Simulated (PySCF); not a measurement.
# C3H3AlF2: core binding energies at several levels of theory, part 4 of 4

PySCF 2.14.0. Atoms count from 0.

## Step 10: Core-electron binding energies: SCAN, non-relativistic

Job settings and geometry (Å):

```
{"job": {"kind": "xps", "x2c": false}, "charge": 0, "multiplicity": 1}
F      2.380095     2.046450    -0.300308
Al     1.818670     0.512043    -0.039005
F      2.958575    -0.659489     0.211901
C     -0.034190     0.115500    -0.024041
C     -1.277030     0.528114    -0.084951
C     -1.143198    -0.932379     0.085429
H     -1.958424     1.372076    -0.180323
H     -1.331849    -1.604768    -0.764813
H     -1.353610    -1.394738     1.061413
```

Method: delta-SCF UKS SCAN, pcX-2 on the ionised atom, pcseg-1 elsewhere, non-relativistic.

What it wrote:

```text
ground state, core basis on atom 0 (F), 134 functions
  cycle   1  E = -558.02399728  |g| = 9.42e-01
  cycle   2  E = -557.62315310  |g| = 1.85e+00
  cycle   3  E = -558.17268463  |g| = 1.60e-01
  cycle   4  E = -558.17814816  |g| = 7.66e-02
  cycle   5  E = -558.17915756  |g| = 3.00e-02
  cycle   6  E = -558.17927016  |g| = 2.16e-02
  cycle   7  E = -558.17939615  |g| = 4.30e-03
  cycle   8  E = -558.17939958  |g| = 1.81e-03
  cycle   9  E = -558.17939899  |g| = 1.98e-04
  E(ground) = -558.20804272 Eh
hole in F 1s of atom 0
  cycle   1  E = -531.88102966  |g| = 2.57e+00
  cycle   2  E = -531.71443692  |g| = 2.14e+00
  cycle   3  E = -532.62278587  |g| = 5.04e-01
  cycle   4  E = -532.56455476  |g| = 5.61e-01
  cycle   5  E = -532.76306540  |g| = 9.25e-02
  cycle   6  E = -532.76538122  |g| = 7.97e-02
  cycle   7  E = -532.76858376  |g| = 1.10e-02
  cycle   8  E = -532.76868381  |g| = 2.89e-03
  cycle   9  E = -532.76868371  |g| = 2.24e-03
  cycle  10  E = -532.76868665  |g| = 3.63e-04
  E(ion) = -532.80387727 Eh   <S^2> = 0.7563   hole on atom = 1.000   binding energy = 691.283 eV
ground state, core basis on atom 1 (Al), 145 functions
  cycle   1  E = -558.18372005  |g| = 1.00e-01
  cycle   2  E = -558.18062683  |g| = 1.68e-01
  cycle   3  E = -558.18517919  |g| = 1.91e-02
  cycle   4  E = -558.18520479  |g| = 1.43e-02
  cycle   5  E = -558.18525951  |g| = 3.65e-03
  cycle   6  E = -558.18526098  |g| = 8.31e-04
  cycle   7  E = -558.18525934  |g| = 2.18e-04
  E(ground) = -558.17505308 Eh
hole in Al 1s of atom 1
  cycle   1  E = -499.68287796  |g| = 3.95e+00
  cycle   2  E = -498.78864368  |g| = 2.38e+00
  cycle   3  E = -499.55175223  |g| = 1.32e+00
  cycle   4  E = -500.47321137  |g| = 5.98e-01
  cycle   5  E = -500.58190628  |g| = 3.47e-01
  cycle   6  E = -500.64935775  |g| = 9.83e-02
  cycle   7  E = -500.65255910  |g| = 5.29e-02
  cycle   8  E = -500.65361838  |g| = 1.42e-02
  cycle   9  E = -500.65373314  |g| = 3.74e-03
  cycle  10  E = -500.65374087  |g| = 2.03e-03
  cycle  11  E = -500.65374355  |g| = 3.31e-04
  E(ion) = -500.64753514 Eh   <S^2> = 0.7521   hole on atom = 1.000   binding energy = 1565.403 eV
hole in Al 2p of atom 1
  cycle   1  E = -554.89566816  |g| = 1.07e+00
  cycle   2  E = -554.12314639  |g| = 1.40e+00
  cycle   3  E = -554.88588133  |g| = 6.37e-01
  cycle   4  E = -555.12340317  |g| = 2.41e-01
  cycle   5  E = -555.14114811  |g| = 1.50e-01
  cycle   6  E = -555.15278738  |g| = 4.64e-02
  cycle   7  E = -555.15397626  |g| = 1.83e-02
  cycle   8  E = -555.15411317  |g| = 6.42e-03
  cycle   9  E = -555.15413358  |g| = 1.37e-03
  cycle  10  E = -555.15413602  |g| = 1.16e-03
  cycle  11  E = -555.15413836  |g| = 5.52e-04
  cycle  12  E = -555.15413851  |g| = 5.25e-04
  cycle  13  E = -555.15413920  |g| = 2.00e-04
  E(ion) = -555.15259334 Eh   <S^2> = 0.7584   hole on atom = 1.004   binding energy = 82.245 eV
  2p3/2 = 81.833 eV   2p1/2 = 82.362 eV
ground state, core basis on atom 3 (C), 134 functions
  cycle   1  E = -558.14306608  |g| = 5.08e-02
  cycle   2  E = -558.14287783  |g| = 4.92e-02
  cycle   3  E = -558.14318924  |g| = 2.16e-02
  cycle   4  E = -558.14326124  |g| = 2.48e-03
  cycle   5  E = -558.14326288  |g| = 2.67e-03
  cycle   6  E = -558.14326635  |g| = 2.86e-04
  E(ground) = -558.16965972 Eh
hole in C 1s of atom 3
  cycle   1  E = -546.88505883  |g| = 1.51e+00
  cycle   2  E = -545.86486687  |g| = 2.02e+00
  cycle   3  E = -547.31181171  |g| = 5.84e-01
  cycle   4  E = -547.41371029  |g| = 3.37e-01
  cycle   5  E = -547.46563887  |g| = 8.39e-02
  cycle   6  E = -547.46832850  |g| = 3.19e-02
  cycle   7  E = -547.46876256  |g| = 1.20e-02
  cycle   8  E = -547.46887565  |g| = 6.50e-03
  cycle   9  E = -547.46891657  |g| = 3.87e-03
  cycle  10  E = -547.46895133  |g| = 2.13e-03
  cycle  11  E = -547.46895952  |g| = 7.10e-04
  cycle  12  E = -547.46895980  |g| = 6.86e-04
  cycle  13  E = -547.46896053  |g| = 2.21e-04
  E(ion) = -547.49381912 Eh   <S^2> = 0.8123   hole on atom = 1.000   binding energy = 290.504 eV
ground state, core basis on atom 4 (C), 134 functions
  cycle   1  E = -558.14126634  |g| = 4.44e-02
  cycle   2  E = -558.14049582  |g| = 5.89e-02
  cycle   3  E = -558.14121267  |g| = 2.75e-02
  cycle   4  E = -558.14141882  |g| = 3.46e-03
  cycle   5  E = -558.14142101  |g| = 1.01e-03
  cycle   6  E = -558.14142195  |g| = 1.59e-04
  E(ground) = -558.16759075 Eh
hole in C 1s of atom 4
  cycle   1  E = -546.85717322  |g| = 1.51e+00
  cycle   2  E = -544.20836959  |g| = 2.42e+00
  cycle   3  E = -547.07247315  |g| = 9.54e-01
  cycle   4  E = -547.34694614  |g| = 4.40e-01
  cycle   5  E = -547.40210027  |g| = 2.80e-01
  cycle   6  E = -547.43815492  |g| = 7.04e-02
  cycle   7  E = -547.44031909  |g| = 3.00e-02
  cycle   8  E = -547.44070956  |g| = 1.40e-02
  cycle   9  E = -547.44084858  |g| = 8.30e-03
  cycle  10  E = -547.44095260  |g| = 5.34e-03
  cycle  11  E = -547.44101328  |g| = 4.54e-03
  cycle  12  E = -547.44107851  |g| = 2.35e-03
  cycle  13  E = -547.44109364  |g| = 7.35e-04
  cycle  14  E = -547.44109363  |g| = 1.61e-04
  E(ion) = -547.46557000 Eh   <S^2> = 0.8648   hole on atom = 1.000   binding energy = 291.217 eV
ground state, core basis on atom 5 (C), 134 functions
  cycle   1  E = -558.14022791  |g| = 4.17e-02
  cycle   2  E = -558.13989690  |g| = 3.97e-02
  cycle   3  E = -558.14006346  |g| = 3.08e-02
  cycle   4  E = -558.14031368  |g| = 8.02e-03
  cycle   5  E = -558.14032936  |g| = 6.51e-04
  cycle   6  E = -558.14033047  |g| = 2.34e-04
  E(ground) = -558.16592521 Eh
hole in C 1s of atom 5
  cycle   1  E = -546.87246668  |g| = 1.51e+00
  cycle   2  E = -546.11280669  |g| = 1.89e+00
  cycle   3  E = -547.38472731  |g| = 3.66e-01
  cycle   4  E = -547.42785194  |g| = 1.64e-01
  cycle   5  E = -547.43678668  |g| = 9.18e-02
  cycle   6  E = -547.44038313  |g| = 3.41e-02
  cycle   7  E = -547.44096348  |g| = 1.17e-02
  cycle   8  E = -547.44101015  |g| = 7.26e-03
  cycle   9  E = -547.44103633  |g| = 1.70e-03
  cycle  10  E = -547.44103982  |g| = 9.28e-04
  cycle  11  E = -547.44103932  |g| = 7.58e-04
  cycle  12  E = -547.44104060  |g| = 2.96e-04
  E(ion) = -547.46466242 Eh   <S^2> = 0.7731   hole on atom = 1.000   binding energy = 291.196 eV
```

It took 24 s on 1 thread of Arm Neoverse V2, shared host; peak memory 0.52 GiB.

Binding energies by hole, beside the orbital energy of the ground state; the difference holds orbital relaxation and, for a density functional, its self-interaction error:

| hole | stands for | environment | ΔSCF (eV; 2p as the shell's mean) | −ε (eV) | ⟨S²⟩ |
| --- | --- | --- | --- | --- | --- |
| F1s on F0 | F0, F2 | fluorine bonded to Al | 691.28 | 665.2 | 0.756 |
| Al1s on Al1 | Al1 | aluminium bonded to C, 2 F | 1565.40 | 1516.2 | 0.752 |
| Al2p on Al1 | Al1 | aluminium bonded to C, 2 F | 82.01 | 71.8 | 0.758 |
| C1s on C3 | C3 | fully substituted alkene carbon | 290.50 | 274.0 | 0.812 |
| C1s on C4 | C4 | alkene CH | 291.22 (doubtful) | 274.7 | 0.865 |
| C1s on C5 | C5 | three-membered-ring carbon | 291.20 | 274.3 | 0.773 |

Each hole run stands for the others of its class of like atoms.

Doubtful: the ion did not converge, its hole moved, or its ⟨S²⟩ is well above 0.75.

With the spin-orbit splitting: Al1 2p3/2 81.83, 2p1/2 82.36 eV. The table gives each 2p level as the mean over the whole 2p shell (two parts 2p3/2, one part 2p1/2), which differs a little from the single hole in the log.

## Step 11: What came out

This closing draws on all 4 parts.

```
                                                                      quantity                               value
                                                                   point group                                  C1
                                          rotational constants (main isotopes)                5.28, 1.74, 1.32 GHz
                  C1s binding energies, SCAN/pcX-2 (standing for 2 of 3 atoms)             C5 291.30, C3 290.61 eV
                                              F1s binding energies, SCAN/pcX-2                        F0 691.92 eV
                                             Al1s binding energies, SCAN/pcX-2                      Al1 1568.56 eV
                                             Al2p binding energies, SCAN/pcX-2                        Al1 81.96 eV
                                             C1s binding energies, B3LYP/pcX-2  C4 291.45, C5 291.40, C3 290.74 eV
                                             F1s binding energies, B3LYP/pcX-2                        F0 691.68 eV
                                            Al1s binding energies, B3LYP/pcX-2                      Al1 1567.51 eV
                                            Al2p binding energies, B3LYP/pcX-2                        Al1 82.12 eV
                                              C1s binding energies, PBE0/pcX-2  C4 290.94, C5 290.89, C3 290.27 eV
                                              F1s binding energies, PBE0/pcX-2                        F0 691.04 eV
                                             Al1s binding energies, PBE0/pcX-2                      Al1 1566.73 eV
                                             Al2p binding energies, PBE0/pcX-2                        Al1 81.87 eV
                                               C1s binding energies, PBE/pcX-2  C4 290.54, C5 290.48, C3 289.91 eV
                                               F1s binding energies, PBE/pcX-2                        F0 690.74 eV
                                              Al1s binding energies, PBE/pcX-2                      Al1 1565.51 eV
                                              Al2p binding energies, PBE/pcX-2                        Al1 81.40 eV
                                                F1s binding energies, HF/pcX-2                        F0 691.21 eV
                                               Al1s binding energies, HF/pcX-2                      Al1 1569.51 eV
                                               Al2p binding energies, HF/pcX-2                        Al1 81.62 eV
                    C1s binding energies, HF/pcX-2 (standing for 1 of 3 atoms)                        C5 291.19 eV
                  C1s binding energies, SCAN/pcX-1 (standing for 2 of 3 atoms)             C5 291.32, C3 290.64 eV
                                              F1s binding energies, SCAN/pcX-1                        F0 692.09 eV
                                             Al1s binding energies, SCAN/pcX-1                      Al1 1568.83 eV
                                             Al2p binding energies, SCAN/pcX-1                        Al1 82.28 eV
              C1s binding energies, SCAN/def2-TZVP (standing for 2 of 3 atoms)             C5 291.70, C3 291.08 eV
                                          F1s binding energies, SCAN/def2-TZVP                        F0 692.70 eV
                                         Al1s binding energies, SCAN/def2-TZVP                      Al1 1571.54 eV
                                         Al2p binding energies, SCAN/def2-TZVP                        Al1 82.43 eV
C1s binding energies, SCAN/pcX-2, non-relativistic (standing for 2 of 3 atoms)             C5 291.20, C3 290.50 eV
                            F1s binding energies, SCAN/pcX-2, non-relativistic                        F0 691.28 eV
                           Al1s binding energies, SCAN/pcX-2, non-relativistic                      Al1 1565.40 eV
                           Al2p binding energies, SCAN/pcX-2, non-relativistic                        Al1 82.01 eV
```

**Reading.** The start of the PBE0/def2-SVP relaxation was shaken at random by about 0.01 Å, so part of the energy gained, and of the first lengths quoted, undoes that. The optimisation took 14 steps and gained 0.083 eV; among the close pairs (by a distance rule), C4–H6 changed most, from 1.058 to 1.089 Å. No frequency check was run at this level, so the end point may be a saddle. At SCAN/pcX-2: Only 2 of the 3 C atoms are covered by sound results. At B3LYP/pcX-2: C4 (alkene CH) binds its C1s electron 0.71 eV more tightly than C3 (fully substituted alkene carbon). At PBE0/pcX-2: C4 (alkene CH) binds its C1s electron 0.68 eV more tightly than C3 (fully substituted alkene carbon). At PBE/pcX-2: The C1s levels kept as sound span 0.63 eV, from C3 (fully substituted alkene carbon) up to C4 (alkene CH). At SCAN/def2-TZVP: The C1s levels kept as sound span 0.62 eV, from C3 (fully substituted alkene carbon) up to C5 (three-membered-ring carbon). At SCAN/pcX-2, non-relativistic: The C1s levels kept as sound span 0.69 eV, from C3 (fully substituted alkene carbon) up to C5 (three-membered-ring carbon).
